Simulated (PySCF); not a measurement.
# C₆H₇Cl: a tour of settings, part 2 of 2

PySCF 2.14.0. Atoms count from 0.

## Step 5: Excited states and response: BLYP/def2-SVPD

Job settings and geometry (Å):

```
{"job": {"kind": "uv", "xc": "BLYP", "basis": "def2-SVPD", "nstates": 6, "ntriplets": 5, "tda": true, "scf": {"guess": "huckel", "level_shift": 0.2}}, "charge": 0, "multiplicity": 1}
Cl     1.004119     0.402733     2.133467
C      1.439474     0.188543     0.448155
C      0.595156     0.786285    -0.647341
C     -0.769827     1.199668    -0.250870
C     -1.483802     0.165372     0.171918
C     -0.730385    -1.130371     0.078824
C      0.636212    -0.714221    -0.433012
H      2.514520     0.203208     0.329863
H      1.094879     1.300311    -1.455525
H     -1.089445     2.225011    -0.300222
H     -2.489895     0.200399     0.551461
H     -1.219457    -1.823223    -0.609578
H     -0.665472    -1.617970     1.054593
H      1.163247    -1.386220    -1.093899
```

With the program's defaults for keys left out, this is: TDA BLYP/def2-SVPD, vertical, gas phase, core orbitals frozen in the response.

Output:

```text
final grid: 116600 points
cycle   1  E = -689.8493782398  dE = -2.822e-01  |g| = 3.380e+00  |ddm| = 1.611e+01
cycle   2  E = -675.2627634498  dE =  1.459e+01  |g| = 6.059e+00  |ddm| = 5.315e+01
cycle   3  E = -692.2607613328  dE = -1.700e+01  |g| = 1.051e+00  |ddm| = 5.234e+01
cycle   4  E = -692.4661671581  dE = -2.054e-01  |g| = 6.569e-01  |ddm| = 4.557e+00
cycle   5  E = -692.5581041991  dE = -9.194e-02  |g| = 1.891e-01  |ddm| = 1.441e+00
cycle   6  E = -692.5660437762  dE = -7.940e-03  |g| = 8.068e-02  |ddm| = 4.914e-01
cycle   7  E = -692.5676749837  dE = -1.631e-03  |g| = 3.633e-02  |ddm| = 2.086e-01
cycle   8  E = -692.5680233355  dE = -3.484e-04  |g| = 1.163e-02  |ddm| = 8.079e-02
cycle   9  E = -692.5680629124  dE = -3.958e-05  |g| = 3.834e-03  |ddm| = 3.919e-02
cycle  10  E = -692.5680673749  dE = -4.462e-06  |g| = 7.763e-04  |ddm| = 1.208e-02
cycle  11  E = -692.5680676529  dE = -2.780e-07  |g| = 2.575e-04  |ddm| = 3.952e-03
cycle  12  E = -692.5680676811  dE = -2.826e-08  |g| = 9.532e-05  |ddm| = 1.518e-03
cycle  13  E = -692.5680676850  dE = -3.895e-09  |g| = 3.689e-05  |ddm| = 6.069e-04
cycle  14  E = -692.5680676856  dE = -6.341e-10  |g| = 1.847e-05  |ddm| = 2.183e-04
level shift removed, Fock matrix diagonalised once more
converged SCF energy = -692.5680676856

Static polarisability (au): isotropic 78.601, principal 74.701 78.078 83.024

Singlet excitations
state   eV       nm        f      main configurations
  1   5.5107    225.0   0.00607   H->L+1 0.74, H->L 0.19
  2   5.6109    221.0   0.03386   H-1->L 0.45, H->L 0.29, H->L+1 0.22
  3   5.8629    211.5   0.00672   H->L+2 0.93
  4   6.0353    205.4   0.01873   H-2->L 0.93
  5   6.4339    192.7   0.03653   H-1->L+1 0.41, H-1->L 0.14, H->L+3 0.12
  6   6.4712    191.6   0.01368   H->L+3 0.86

Triplet excitations (Tamm-Dancoff, eV): 4.1644 5.3823 5.6156 5.7647 5.8894
```

Run time: 35 s. Hardware: 1 thread of Arm Neoverse V2, shared host; peak memory 0.62 GiB.

This run: HOMO -5.64 eV, LUMO -0.73 eV; lowest singlet 5.51 eV.

## Step 6: TDDFT and polarisability: OLYP/pcSseg-1

The job, as its differences from that of step 5:

```diff
@@ -1,2 +1,2 @@
-{"job": {"kind": "uv", "xc": "BLYP", "basis": "def2-SVPD", "nstates": 6, "ntriplets": 5, "tda": true, "scf": {"guess": "huckel", "level_shift": 0.2}}, "charge": 0, "multiplicity": 1}
+{"job": {"kind": "uv", "xc": "OLYP", "basis": "pcSseg-1", "nstates": 3, "ntriplets": 0, "tda": false}, "charge": 0, "multiplicity": 1}
 Cl     1.004119     0.402733     2.133467
```

Level: TDDFT OLYP/pcSseg-1, vertical, gas phase, core orbitals frozen in the response.

Output:

```text
coarse grid: 12480 points
cycle   1  E = -692.7829289392  dE =  9.371e-01  |g| = 4.741e-01  |ddm| = 3.564e+00
cycle   2  E = -692.7100275777  dE =  7.290e-02  |g| = 7.209e-01  |ddm| = 1.379e+00
cycle   3  E = -692.8464856144  dE = -1.365e-01  |g| = 8.860e-02  |ddm| = 9.173e-01
cycle   4  E = -692.8482438120  dE = -1.758e-03  |g| = 2.518e-02  |ddm| = 1.430e-01
cycle   5  E = -692.8483560750  dE = -1.123e-04  |g| = 1.288e-02  |ddm| = 3.965e-02
cycle   6  E = -692.8483897274  dE = -3.365e-05  |g| = 6.142e-03  |ddm| = 1.620e-02
cycle   7  E = -692.8483992676  dE = -9.540e-06  |g| = 1.519e-03  |ddm| = 7.272e-03
final grid: 116600 points
cycle   8  E = -692.8726909088  dE = -1.053e-04  |g| = 1.461e-02  |ddm| = 6.546e-02
cycle   9  E = -692.8726465624  dE =  4.435e-05  |g| = 1.861e-02  |ddm| = 3.656e-02
cycle  10  E = -692.8727228481  dE = -7.629e-05  |g| = 5.583e-03  |ddm| = 2.444e-02
cycle  11  E = -692.8727300431  dE = -7.195e-06  |g| = 1.934e-03  |ddm| = 6.452e-03
cycle  12  E = -692.8727310212  dE = -9.781e-07  |g| = 3.037e-04  |ddm| = 2.138e-03
cycle  13  E = -692.8727310448  dE = -2.360e-08  |g| = 7.806e-05  |ddm| = 5.071e-04
cycle  14  E = -692.8727310463  dE = -1.454e-09  |g| = 2.625e-05  |ddm| = 1.189e-04
cycle  15  E = -692.8727310464  dE = -1.696e-10  |g| = 8.170e-06  |ddm| = 3.737e-05
converged SCF energy = -692.8727310464

Static polarisability (au): isotropic 67.407, principal 64.081 65.336 72.803

Singlet excitations
state   eV       nm        f      main configurations
  1   5.6691    218.7   0.04052   H->L 0.57, H-1->L 0.39
  2   5.8683    211.3   0.00240   H->L+1 0.96
  3   6.1395    201.9   0.01822   H-2->L 0.87, H-1->L 0.09
```

Wall time 23 s (1 thread of Arm Neoverse V2, shared host); peak memory 0.63 GiB.

In short: HOMO -5.58 eV, LUMO -0.53 eV; lowest singlet 5.67 eV.

## Step 7: Comparing the runs: electronic excitations

Excitations and ground-state properties, with basis size and wall time:

```
                             run  lowest singlet (eV)  brightest (eV)      f  gap (eV)  α (Å³)  μ (D)  functions  time
PBE0/ANO-RCC-VDZP in cyclohexane                 6.06            6.35  0.141      7.18   11.13   2.19        137  31 s
                  BLYP/def2-SVPD                 5.51            6.43  0.037      4.91   11.65   1.91        203  35 s
                   OLYP/pcSseg-1                 5.67            5.67  0.041      5.04    9.99   1.78        161  23 s
```

## Step 8: Results

The summary covers parts 1 to 2.

| quantity | value |
| --- | --- |
| lowest singlet (PBE0/ANO-RCC-VDZP) | 6.06 eV (205 nm), f = 0.002 |
| brightest single state of those computed | state 2, 6.35 eV, f = 0.141 |
| lowest triplet | 4.14 eV |
| largest coupling of the table (wB97X/def2-SVP) | 1J(C,H) C1–H7, 225.2 Hz |
| range of the lowest singlet | 5.51 to 6.06 eV |
| property runs in this session | 5, of which 0 failed and 1 gave unsound results |

In words: Single values in the summary come from the first run of each kind that ended normally (PBE0/ANO-RCC-VDZP; wB97X/def2-SVP), which need not be the best level. The lowest singlet, at 6.06 eV, is HOMO→LUMO 0.56, HOMO→LUMO+1 0.40 and is weak; of the 25 states computed, the strongest absorption comes from state 2 at 6.35 eV. The lowest triplet lies 1.92 eV below the lowest singlet (triplets in Tamm-Dancoff, singlets in full TDDFT). In the run at wB97X/def2-SVP, the largest coupling of the table is C1–H7, 225.2 Hz, of which the Fermi-contact term gives 224.3 Hz. Couplings across rotatable bonds belong to this one conformer; where others are populated, the observed values are averages. The lowest singlet runs from 5.51 eV (BLYP/def2-SVPD) to 6.06 eV (PBE0/ANO-RCC-VDZP in cyclohexane), while the orbital gap spans 4.91 to 7.18 eV. The lowest state need not be the same one in every run. The runs solved for a few states only, so the brightest column depends on that window. Couplings from bases without tight functions are rough.
